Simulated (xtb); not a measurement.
**doublet CH3NSiTe−: GFN2-xTB**

We compute a structure relaxation of doublet CH3NSiTe−. 

Program for the calculation: xtb 6.7.1.

7 further runs of the same task are left out: 3 that didn't finish, 4 set aside as unsound or not needed.

## 1. The structure to begin with

The species is CH3NSiTe− (7 atoms), meant as a doublet with charge -1. SMILES of the parent species: `C1=N[SiH2][Te]1`. The coordinates come from a PBE0-D4/def2-TZVP relaxation. That shape belongs to the parent species and isn't relaxed for this state. The run starts from this shape.

Bond lengths: C1–N2 1.265 Å, N2–Si3 1.763 Å, C1–Te4 2.175 Å, Si3–Te4 2.509 Å, C1–H5 1.094 Å, Si3–H6 1.482 Å, Si3–H7 1.482 Å. Some angles: C1–N2–Si3 99.8°, N2–C1–Te4 115.4°, N2–Si3–Te4 85.4°, C1–Te4–Si3 59.4°, N2–C1–H5 124.6°, Te4–C1–H5 120.0°, N2–Si3–H6 112.9°, N2–Si3–H7 112.9°, Te4–Si3–H6 116.3°, Te4–Si3–H7 116.3°.

## 2. A geometry optimisation at GFN2-xTB

File geo.gen:

```
7 C
 C N Si Te H
   1  1     -0.77910000     -0.34630000     -1.01350000
   2  2      0.48280000     -0.26300000     -0.98600000
   3  3      0.71450000      0.23270000      0.69010000
   4  4     -1.78720000      0.13040000      0.85400000
   5  5     -1.36420000     -0.63390000     -1.89260000
   6  5      1.32720000      1.57640000      0.81450000
   7  5      1.46710000     -0.76430000      1.48760000
```

Started as:

```
$ xtb -o loose -c -1 --uhf 1 --gfn2 -- geo.gen > geo.out 2> xtb.err
```

What it wrote:

```text
* xtb version 6.7.1
   ID    Z sym.   atoms
    1    6 C      1
    2    7 N      2
    3   14 Si     3
    4   52 Te     4
    5    1 H      5-7

           -------------------------------------------------
          |                Calculation Setup                |
           -------------------------------------------------

          program call               : xtb -o loose -c -1 --uhf 1 --gfn2 -- geo.gen
          coordinate file            : geo.gen
          omp threads                :                     1

molecular fragmentation (1/2 indicates fragments):
1111112
# atoms in fragment 1/2:     6     1
 fragment masses (1/2) :      183.72        1.01
CMA distance (Bohr)    :   5.488
constraining FC (au)   :  0.0500

           -------------------------------------------------
          |                 G F N 2 - x T B                 |
           -------------------------------------------------

      * Hamiltonian:
        H0-scaling (s, p, d)           1.850000    2.230000    2.230000
        zeta-weighting                 0.500000
      * Dispersion:
        s8                             2.700000
        a1                             0.520000
        a2                             5.000000
        s9                             5.000000
      * Repulsion:
        kExp                           1.500000    1.000000
        rExp                           1.000000
      * Coulomb:
        alpha                          2.000000
        third order                    shell-resolved
        anisotropic                    true
        a3                             3.000000
        a5                             4.000000
        cn-shift                       1.200000
        cn-exp                         4.000000
        max-rad                        5.000000

          ...................................................
          :                      SETUP                      :
          :.................................................:
          :  # basis functions                  31          :
          :  # atomic orbitals                  29          :
          :  # shells                           13          :
          :  # electrons                        23          :
          :  max. iterations                   250          :
          :  Hamiltonian                  GFN2-xTB          :
          :  restarted?                      false          :
          :  GBSA solvation                  false          :
          :  PC potential                    false          :
          :  electronic temp.          300.0000000     K    :
          :  accuracy                    1.0000000          :
          :  -> integral cutoff          0.2500000E+02      :
          :  -> integral neglect         0.1000000E-07      :
          :  -> SCF convergence          0.1000000E-05 Eh   :
          :  -> wf. convergence          0.1000000E-03 e    :
          :  Broyden damping             0.4000000          :
          :  net charge                         -1          :
          :  unpaired electrons                  1          :
          ...................................................

 iter      E             dE          RMSdq      gap      omega  full diag
   1    -11.4794885 -0.114795E+02  0.143E+01    0.95       0.0  T
   2    -11.1406865  0.338802E+00  0.981E+00    0.99       1.0  T
   3    -10.7513922  0.389294E+00  0.119E+01    1.59       1.0  T
[... 19 lines of this table left out ...]
  23    -11.6043570  0.558540E-10  0.408E-04    0.18      92.7  T

   *** convergence criteria satisfied after 23 iterations ***

         #    Occupation            Energy/Eh            Energy/eV
      -------------------------------------------------------------
         1        2.0000           -0.5691791             -15.4882
       ...           ...                  ...                  ...
         6        2.0000           -0.2292157              -6.2373
         7        2.0000           -0.2137755              -5.8171
         8        2.0000           -0.1988255              -5.4103
[... 8 lines of this table left out ...]
        17                          0.1395672               3.7978
       ...                                ...                  ...
        29                          1.0765258              29.2938
      -------------------------------------------------------------
                  HL-Gap            0.0067961 Eh            0.1849 eV
             Fermi-level           -0.0287189 Eh           -0.7815 eV

 SCC (total)                   0 d,  0 h,  0 min,  0.006 sec
 SCC setup                      ...        0 min,  0.000 sec (  1.292%)
 Dispersion                     ...        0 min,  0.000 sec (  0.487%)
 classical contributions        ...        0 min,  0.000 sec (  0.111%)
 integral evaluation            ...        0 min,  0.001 sec (  9.807%)
 iterations                     ...        0 min,  0.005 sec ( 70.180%)
 molecular gradient             ...        0 min,  0.001 sec ( 16.452%)
 printout                       ...        0 min,  0.000 sec (  1.418%)

[... 3 lines left out ...]
         :: total energy             -11.506615842879 Eh    ::
[... 32 lines left out ...]
          :   energy convergence         0.5000000E-04 Eh   :
          :   grad. convergence          0.4000000E-02 Eh/α :
[... 26 lines left out ...]
 * total energy  :   -11.5066158 Eh     change       -0.1733920E-09 Eh
[... 16 lines left out ...]
 * total energy  :   -11.5202997 Eh     change       -0.1368381E-01 Eh
[... 16 lines left out ...]
 * total energy  :   -11.5204108 Eh     change       -0.1111510E-03 Eh
[... 16 lines left out ...]
 * total energy  :   -11.5239153 Eh     change       -0.3504474E-02 Eh
[... 16 lines left out ...]
 * total energy  :   -11.5241219 Eh     change       -0.2066382E-03 Eh
[... 16 lines left out ...]
 * total energy  :   -11.5242497 Eh     change       -0.1277539E-03 Eh
[... 16 lines left out ...]
 * total energy  :   -11.5249895 Eh     change       -0.7398360E-03 Eh
[... 16 lines left out ...]
 * total energy  :   -11.5254335 Eh     change       -0.4439957E-03 Eh
[... 16 lines left out ...]
 * total energy  :   -11.5262059 Eh     change       -0.7723646E-03 Eh
[... 16 lines left out ...]
 * total energy  :   -11.5272176 Eh     change       -0.1011687E-02 Eh
[... 16 lines left out ...]
 * total energy  :   -11.5275108 Eh     change       -0.2932121E-03 Eh
[... 16 lines left out ...]
 * total energy  :   -11.5277085 Eh     change       -0.1976969E-03 Eh
[... 16 lines left out ...]
 * total energy  :   -11.5277745 Eh     change       -0.6598980E-04 Eh
[... 16 lines left out ...]
 * total energy  :   -11.5278123 Eh     change       -0.3786804E-04 Eh
[... 4 lines left out ...]
   *** GEOMETRY OPTIMIZATION CONVERGED AFTER 14 ITERATIONS ***
[... 2 lines left out ...]
 total energy gain   :        -0.0211965 Eh      -13.3010 kcal/mol
[... 15 lines left out ...]
 final structure:
[... 42 lines left out ...]
          |                Final Singlepoint                |
[... 18 lines left out ...]
          :  -> SCF convergence          0.1000000E-05 Eh   :
          :  -> wf. convergence          0.1000000E-03 e    :
[... 10 lines left out ...]
   *** convergence criteria satisfied after 3 iterations ***
[... 16 lines left out ...]
 SCC (total)                   0 d,  0 h,  0 min,  0.002 sec
 SCC setup                      ...        0 min,  0.000 sec (  2.211%)
 Dispersion                     ...        0 min,  0.000 sec (  0.867%)
 classical contributions        ...        0 min,  0.000 sec (  0.262%)
 integral evaluation            ...        0 min,  0.001 sec ( 24.301%)
 iterations                     ...        0 min,  0.001 sec ( 24.355%)
 molecular gradient             ...        0 min,  0.001 sec ( 42.683%)
 printout                       ...        0 min,  0.000 sec (  4.689%)

         :::::::::::::::::::::::::::::::::::::::::::::::::::::
         ::                     SUMMARY                     ::
         :::::::::::::::::::::::::::::::::::::::::::::::::::::
         :: total energy             -11.527812320276 Eh    ::
         :: gradient norm              0.002263952205 Eh/a0 ::
         :: HOMO-LUMO gap              1.553585227392 eV    ::
         ::.................................................::
         :: SCC energy               -11.611808452085 Eh    ::
         :: -> isotropic ES            0.145616439807 Eh    ::
         :: -> anisotropic ES         -0.008758774874 Eh    ::
         :: -> anisotropic XC         -0.007712367907 Eh    ::
         :: -> dispersion             -0.007810823620 Eh    ::
         :: repulsion energy           0.083996131809 Eh    ::
         :: add. restraining           0.000000000000 Eh    ::
         :: total charge              -1.000000000000 e     ::
         :::::::::::::::::::::::::::::::::::::::::::::::::::::

           -------------------------------------------------
          |                Property Printout                |
           -------------------------------------------------

    * Orbital Energies and Occupations

         #    Occupation            Energy/Eh            Energy/eV
      -------------------------------------------------------------
         1        2.0000           -0.5734062             -15.6032
         2        2.0000           -0.4811614             -13.0931
         3        2.0000           -0.3595010              -9.7825
[... 19 lines of this table left out ...]
        23                          0.4205825              11.4446
       ...                                ...                  ...
        29                          1.0982540              29.8850
      -------------------------------------------------------------
                  HL-Gap            0.0570932 Eh            1.5536 eV
             Fermi-level           -0.0530778 Eh           -1.4443 eV

     #   Z          covCN         q      C6AA      α(0)
     1   6          3.139    -0.102    30.302     9.009
     2   7          1.809    -0.500    34.358     8.684
     3  14          3.981     0.395    99.297    19.055
     4  52          1.888    -0.172   435.537    38.573
     5   1          0.923    -0.103     5.680     3.727
     6   1          0.911    -0.259    16.604     6.374
     7   1          0.911    -0.259    16.546     6.363

 Mol. C6AA /au·bohr⁶  :       2754.371301
 Mol. C8AA /au·bohr⁸  :     149675.372670
 Mol. α(0) /au        :         91.785266

Wiberg/Mayer (AO) data.
largest (>0.10) Wiberg bond orders for each atom

 ---------------------------------------------------------------------------
     #   Z sym  total        # sym  WBO       # sym  WBO       # sym  WBO
 ---------------------------------------------------------------------------
     1   6      3.533 --     2      1.428     4      1.038     5      0.969
     2   7      3.007 --     3      1.478     1      1.428
     3  14      4.069 --     2      1.478     4      0.833     6      0.833
                             7      0.828
     4  52      1.942 --     1      1.038     3      0.833
     5   1      0.989 --     1      0.969
     6   1      0.933 --     3      0.833
     7   1      0.933 --     3      0.828
 ---------------------------------------------------------------------------

Topologies differ in total number of bonds
Writing topology from bond orders to xtbtopo.mol

molecular dipole:
                 x           y           z       tot (Debye)
 q only:       -0.274       0.144       0.492
   full:        0.751       0.423       0.337       2.352
molecular quadrupole (traceless):
                xx          xy          yy          xz          yz          zz
 q only:       -1.508      -1.006       3.248      -3.152      -1.802      -1.740
  q+dip:       -7.943      -0.868       6.626       2.990      -2.566       1.318
   full:       -3.818      -0.510       3.944       2.579      -2.065      -0.125

           -------------------------------------------------
          |                Geometry Summary                 |
           -------------------------------------------------

      molecular mass/u    :      184.7298865
   center of mass at/Å    :       -1.1029351       0.0502899       0.5535993
  moments of inertia/u·Å² :        0.6791972E+02   0.2232341E+03   0.2850425E+03
rotational constants/cm⁻¹ :        0.2481994E+00   0.7551548E-01   0.5914077E-01

 * 6 selected distances

     #   Z          #   Z                                           value/Å
     1   6          2   7                                         1.3696372
     2   7          3  14                                         1.6821224
     3  14          4  52                                         2.4982674 (max)
     1   6          5   1                                         1.0981812 (min)
     3  14          6   1                                         1.4878778
     3  14          7   1                                         1.4865479

 * 5 distinct bonds (by element types)

   Z      Z             #   av. dist./Å        max./Å        min./Å
   1 H    6 C           1     1.0981812     1.0981812     1.0981812
   6 C    7 N           1     1.3696372     1.3696372     1.3696372
   1 H   14 Si          2     1.4872128     1.4878778     1.4865479
   7 N   14 Si          1     1.6821224     1.6821224     1.6821224
  14 Si  52 Te          1     2.4982674     2.4982674     2.4982674

optimized geometry written to: xtbopt.gen

           -------------------------------------------------
          | TOTAL ENERGY              -11.527812320276 Eh   |
          | GRADIENT NORM               0.002263952205 Eh/α |
          | HOMO-LUMO GAP               1.553585227392 eV   |
           -------------------------------------------------

------------------------------------------------------------------------
------------------------------------------------------------------------
 total:
 * wall-time:     0 d,  0 h,  0 min,  0.071 sec
 *  cpu-time:     0 d,  0 h,  0 min,  0.070 sec
 * ratio c/w:     0.990 speedup
 SCF:
 * wall-time:     0 d,  0 h,  0 min,  0.007 sec
 *  cpu-time:     0 d,  0 h,  0 min,  0.006 sec
 * ratio c/w:     1.000 speedup
 ANC optimizer:
 * wall-time:     0 d,  0 h,  0 min,  0.056 sec
 *  cpu-time:     0 d,  0 h,  0 min,  0.056 sec
 * ratio c/w:     0.988 speedup
```

Standard error:

```text
normal termination of xtb
```

Run time: 0.089 s. Hardware: 1 thread of Arm Neoverse V1, shared host.

Step by step:

```tsv
step	energy from the first frame kept (eV)
0	0.0000
1	-0.3724
2	-0.3754
3	-0.4707
4	-0.4764
5	-0.4798
6	-0.5000
7	-0.5121
8	-0.5331
9	-0.5606
10	-0.5686
11	-0.5740
12	-0.5758
13	-0.5768
```

After the run. Bond lengths: C1–N2 1.370 Å, N2–Si3 1.682 Å, C1–Te4 2.170 Å, Si3–Te4 2.498 Å, C1–H5 1.098 Å, Si3–H6 1.488 Å, Si3–H7 1.487 Å. Some angles: C1–N2–Si3 103.5°, N2–C1–Te4 108.5°, N2–Si3–Te4 85.9°, C1–Te4–Si3 61.5°, N2–C1–H5 115.8°, Te4–C1–H5 121.0°, N2–Si3–H6 116.9°, N2–Si3–H7 122.0°, Te4–Si3–H6 110.8°, Te4–Si3–H7 117.3°.

## 3. Outcome

At GFN2-xTB:

```
                      quantity          value
       total energy at the end   -11.52781 Eh
   HOMO energy (partly filled)       -1.35 eV
                   LUMO energy        0.20 eV
             dispersion energy  -20.51 kJ/mol
mean polarisability (D4 model)     91.8 bohr³
```

In words: At the final geometry: Bond lengths: C1–N2 1.370 Å, N2–Si3 1.682 Å, C1–Te4 2.170 Å, Si3–Te4 2.498 Å, C1–H5 1.098 Å, Si3–H6 1.488 Å, Si3–H7 1.487 Å. Some angles: C1–N2–Si3 103.5°, N2–C1–Te4 108.5°, N2–Si3–Te4 85.9°, C1–Te4–Si3 61.5°, N2–C1–H5 115.8°, Te4–C1–H5 121.0°, N2–Si3–H6 116.9°, N2–Si3–H7 122.0°, Te4–Si3–H6 110.8°, Te4–Si3–H7 117.3°. The optimisation took 14 steps and changed the energy by -0.577 eV. Mulliken charges run from -0.50 on N2 to +0.40 on Si3.
